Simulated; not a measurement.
# HoAl3Br: what a guessed cell relaxes into, part 2 of 2

Aim: relax a trial structure of HoAl3Br and see where it ends.

DFT PBE, scalar-relativistic, plane waves, PAW; 4f electrons in the core of a trivalent norm-conserving potential. Earlier steps stand in the parts before.

### 4 Full relaxation

The end of the coarse run is made exact in the group found at a tolerance of 0.06 Å and reduced to its primitive cell.

input.yaml

```yaml
crystal:
  lattice:
    - [2.621119127, -5.5712893751, 0.0]
    - [2.621119127, 5.5712893751, 0.0]
    - [0.0, 0.0, 5.8854347748]
  atoms:
    - { symbol: Ho, position: [0.0, 0.0, 0.0] }
    - { symbol: Al, position: [0.0, 0.0, 0.5] }
    - { symbol: Al, position: [0.0, 0.5, 0.0] }
    - { symbol: Al, position: [0.5, 0.0, 0.0] }
    - { symbol: Br, position: [0.5, 0.5, 0.5] }
basis:
  ecutwfc: 690
kpoints:
  mp_grid: { grid: [8, 8, 6] }
hamiltonian:
  xc: pbe
  pseudopotentials:
    kind: paw
    paw: { Ho: "pseudopotentials/pbe/nc/lanthanide_3plus/Ho.nc.paw" }
scf:
  occupations: { method: gaussian, width: 0.1 }
output:
  forces: true
  stress: true
  eigenvalues: true
  write_density: true
  write_potential: true
  elf: true
  volumetric_format: npy
relax:
  adjacent_minimum: "off"
  f_tol: 0.01
  max_steps: 80
  cell: { stress_tol: 0.05 }
```

On the command line:

```bash
dft run input.yaml --threads 1 --pin off --max-ram 2560MiB --backend cpu --events-out ev --progress --plain --runs-dir out
```

The program printed, cut to the lines that bear on the results:

```text
Warning: RAYON_NUM_THREADS=1 ignored (pool sized by the plan → 1); use --threads N
Ho: read from a norm-conserving record beside PAW files; such a site has no one-centre terms, and under a hybrid no exact exchange with its core (scaled_semilocal), whatever hamiltonian.pseudopotentials.frozen_core_exchange says
[...]
Pseudopotentials: kind: paw
Pseudopotential: Ho, nc, valence charge 11, recommended cutoff 680.284656 eV (normal), <dir>
Pseudopotential: Al, paw, valence charge 3, recommended cutoff 420 eV (normal), Al.paw
Pseudopotential: Br, paw, valence charge 7, recommended cutoff 420 eV (normal), Br.paw
Functional definition: PBE
[...]
Crystal: 5 atoms, lattice volume = 171.890 Å³
Basis set: ecut = 690 eV, 7049 PW (Γ), exchange–correlation on 108×108×108 points (8 copies of the dense FFT grid, shifted against one another)
[...]
  P = ⅓ Tr σ = 0.0224 GPa (0.224 kbar)
--- Band table (eV; the first three rows and the last of 84) ---
  k-point 0: bands = ["-45.8474", "-20.8493", "-20.5937", "-20.5635", "-11.9035", "-2.9150", "-1.4442", "-0.1583", "-0.1457", "0.2098", "2.1844", "2.3227", "3.6343", "3.7545", "4.2161", "4.8318", "5.2036", "6.2636", "6.3322"]
[...]
--- Relaxed structure (2 steps of the walk, 2 accepted, 1 SCFs on fresh bases) ---
  F+E_penalty+E_count = -5594.65600617 eV   max|allowed force component| = 3.377e-30 eV/Å   (the final SCF, on the basis selected at the relaxed cell)
  cell:  # Å, volume = 169.7002 Å³
    - [2.616965617783105, -5.512577268279411, 0.0]
    - [2.616965617783105, 5.512577268279411, 0.0]
    - [0.0, 0.0, 5.88165470552593]
  atoms:
    - { symbol: Ho, position: [-1.4695478160823294e-35, -1.4695478160823294e-35, 0.0] }
    - { symbol: Al, position: [-5.143417356288152e-35, -5.143417356288152e-35, 0.5] }
    - { symbol: Al, position: [-5.551115123125783e-17, 0.5, 0.0] }
    - { symbol: Al, position: [0.5, -5.551115123125783e-17, 0.0] }
    - { symbol: Br, position: [0.5, 0.5, 0.5] }
```

It took 4.5 min on 1 thread of Intel Xeon at 2.50GHz (Skylake/Cascade Lake), shared host; peak memory 0.85 GiB.

The steps of the relaxation:

| step | E - E(step 1) (eV/cell) | largest force component (eV/Å) | pressure (GPa) | volume (Å³) |
| --- | --- | --- | --- | --- |
| 1 | 0.0000 | 0.0000 | -0.29 | 171.89 |
| 2 | -0.0035 | 0.0000 | 0.02 | 169.70 |
| 3 | -0.0035 | 0.0000 | 0.02 | 169.70 |

Step 1 is the start. Step 3 repeats the geometry before it on a plane-wave basis chosen anew for that cell, so its energy need not be comparable with the rows above.

Lengths and angles in the start's conventional setting:

|  | before | after | change |
| --- | --- | --- | --- |
| a (Å) | 5.242 | 5.234 | -0.2 % |
| b (Å) | 11.143 | 11.025 | -1.1 % |
| c (Å) | 5.885 | 5.882 | -0.1 % |
| volume (Å³/atom) | 34.38 | 33.94 | -1.3 % |
| shortest distance (Å) | 2.621 | 2.617 | -0.2 % |
| space group (0.01 Å) | Cmmm | Cmmm | same |

The run keeps the 8 symmetry operations of the start, so it could not have lowered the symmetry.

The maps below are laid out on this run's own conventional cell (a, b, c = 5.234, 11.025, 5.882 Å).

Density in a lattice plane of the grid's cell (edges 5.23 and 5.88 Å, at 0.000 of the third edge), which holds Ho and Al and Br.

Ten even steps from ' ' (0.02 e/Å³) to '@' (2.97 e/Å³):
```
##%%@@++..                          ..++@@%%
@@%%++::                              ::++%%
==--::                                  ::--
....                                      ..
                                            
                      ..                    
                ....::::::....              
              ..::----------::..            
            ..::----::..::----::..          
            ..::----..  ..----::..          
            ..::----::..::----::..          
              ..::----------::..            
                ....::::::....              
                      ..                    
                                            
....                                      ..
==--::                                  ::--
@@%%++::                              ::++%%
##%%@@++..                          ..++@@%%
::++@@**::                          ::**@@++
```
Columns run along the first of these edges and rows up along the second, over one cell in 22 and 20 even steps from the bottom left corner. Atoms in the plane (fractional): Ho at (0.00, 0.00), Al at (0.00, 0.50), Br at (0.50, 0.50).

ELF in the same plane.

Ten even steps from ' ' (0.01) to '@' (0.90):
```
--**%%@@++..                      ..++@@%%**
@@@@@@**::                          ::**@@@@
####++::                              ::++##
----::..        ......::......        ..::--
****++==::......--==++**++==--......::==++**
@@@@%%##==::::==**##%%%%%%##**==::::==##%%@@
@@@@@@##==--==**%%@@@@@@@@@@%%**==--==##@@@@
==++****++==++%%@@@@%%##%%@@@@%%++==++****++
==..::==++++##%%%%++..  ..++%%%%##++++==::..
##++..==****##@@%%--      --%%@@##****==..++
==..::==++++##%%%%++..  ..++%%%%##++++==::..
==++****++==++%%@@@@%%##%%@@@@%%++==++****++
@@@@@@##==--==**%%@@@@@@@@@@%%**==--==##@@@@
@@@@%%##==::::==**##%%%%%%##**==::::==##%%@@
****++==::......--==++**++==--......::==++**
----::..        ......::......        ..::--
####++::                              ::++##
@@@@@@**::                          ::**@@@@
--**%%@@++..                      ..++@@%%**
  ::%%@@##::                      ::##@@%%::
```
Columns run along the first of these edges and rows up along the second, over one cell in 22 and 20 even steps from the bottom left corner. Atoms in the plane (fractional): Ho at (0.00, 0.00), Al at (0.00, 0.50), Br at (0.50, 0.50).

Both are smooth fields of the valence electrons: close to the nuclei they are not physical.

Maxima of ELF outside the ion cores: 0.93 on the Al–Ho line, 1.0 Å from Al; 0.90 in the shell around Br, 0.8 Å from Br; 0.85 on the Al–Al line, 1.1 Å from Al.

### 5 Changed: scf.algorithm direct_min, ecutwfc left out

input.yaml

```yaml
crystal:
  lattice:
    - [2.6169656178, -5.5125772683, 0.0]
    - [2.6169656178, 5.5125772683, 0.0]
    - [0.0, 0.0, 5.8816547055]
  atoms:
    - { symbol: Ho, position: [0.0, 0.0, 0.0] }
    - { symbol: Al, position: [0.0, 0.0, 0.5] }
    - { symbol: Al, position: [0.0, 0.5, 0.0] }
    - { symbol: Al, position: [0.5, 0.0, 0.0] }
    - { symbol: Br, position: [0.5, 0.5, 0.5] }
kpoints:
  mp_grid: { grid: [8, 8, 6] }
hamiltonian:
  xc: pbe
  pseudopotentials:
    kind: paw
    paw: { Ho: "pseudopotentials/pbe/nc/lanthanide_3plus/Ho.nc.paw" }
scf:
  occupations: { method: gaussian, width: 0.1 }
  algorithm: direct_min
output:
  forces: true
  eigenvalues: true
  stress: true
```

On the command line:

```bash
dft run input.yaml --threads 1 --pin off --max-ram 2560MiB --backend cpu --events-out ev --progress --plain --runs-dir out
```

The program printed, cut to the lines that bear on the results:

```text
Warning: RAYON_NUM_THREADS=1 ignored (pool sized by the plan → 1); use --threads N
Ho: read from a norm-conserving record beside PAW files; such a site has no one-centre terms, and under a hybrid no exact exchange with its core (scaled_semilocal), whatever hamiltonian.pseudopotentials.frozen_core_exchange says
[...]
[... 5 set-up lines as earlier in the session ...]
[...]
Crystal: 5 atoms, lattice volume = 169.700 Å³
Basis set: ecut = 680.284656 eV, 6829 PW (Γ), exchange–correlation on 108×108×108 points (8 copies of the dense FFT grid, shifted against one another)
[...]
Free energy (F): -5594.655957 eV
[...]
E sigma→0 (E₀):  -5594.646057 eV
Entropy (-TS):   -0.019800 eV (-3.960 meV/atom)
Fermi energy:    3.554682 eV
[...]
--- Forces (eV/Å), atoms counted from 1 ---
  atom   1  Ho     0.00000000     0.00000000     0.00000000
  atom   2  Al    -0.00000000     0.00000000     0.00000000
  atom   3  Al     0.00000000     0.00000000     0.00000000
  atom   4  Al    -0.00000000    -0.00000000     0.00000000
  atom   5  Br    -0.00000000     0.00000000     0.00000000
[...]
--- Stress (GPa, compression-positive) ---
        0.045681       0.000000       0.000000
        0.000000       0.004854       0.000000
        0.000000       0.000000       0.016614
  P = ⅓ Tr σ = 0.0224 GPa (0.224 kbar)
--- Band table (eV; the first three rows and the last of 84) ---
  k-point 0: bands = ["-45.8475", "-20.8494", "-20.5937", "-20.5635", "-11.9035", "-2.9150", "-1.4442", "-0.1583", "-0.1458", "0.2098", "2.1844", "2.3227", "3.6343", "3.7545", "4.2161", "4.8318", "5.2036", "6.2636", "6.3323"]
[...]
```

Wall time 5.4 min (1 thread of Intel Xeon at 2.50GHz (Skylake/Cascade Lake), shared host); peak memory 1.2 GiB.

```
    run     ending  energy change  pressure (GPa)  gap (eV)  force (eV/Å)  cycles     time
 step 4  converged              0             0.0      0.00          0.00       -  4.5 min
variant  converged   0.0 meV/atom             0.0      0.00          0.00       8  5.4 min
```

Changing the solver and cutoff hardly moves the energy: 0.0 meV/atom.

### 6 Outcome

This closing draws on all 2 parts. Changes of volume or cell count from the first structure of part 1.

```
                              quantity                                                                       value
symmetry at the end (tolerance 0.05 Å)                                                   space group Cmmm (No. 65)
                     conventional cell  a = 5.234 Å, b = 11.025 Å, c = 5.882 Å, α = 90.00°, β = 90.00°, γ = 90.00°
                                volume                                                               33.94 Å³/atom
              energy over the elements                                                               +0.49 eV/atom
                       gap on the mesh                                                                none (metal)
```

**Reading.** The space group Cmmm (No. 65) is kept, and the volume per atom grows by 98.0 % from the first guess. The formation energy is positive, so the separate elements lie lower. No finished test with a distortion of lower symmetry is shown, so the end may be a saddle point. The runs treat Ho without spin-orbit coupling. The final runs have no spin polarisation, so a magnetic state may lie lower. The lanthanide's 4f electrons sit in the core of its potential, so it is trivalent by construction and shows no f bands or moments.

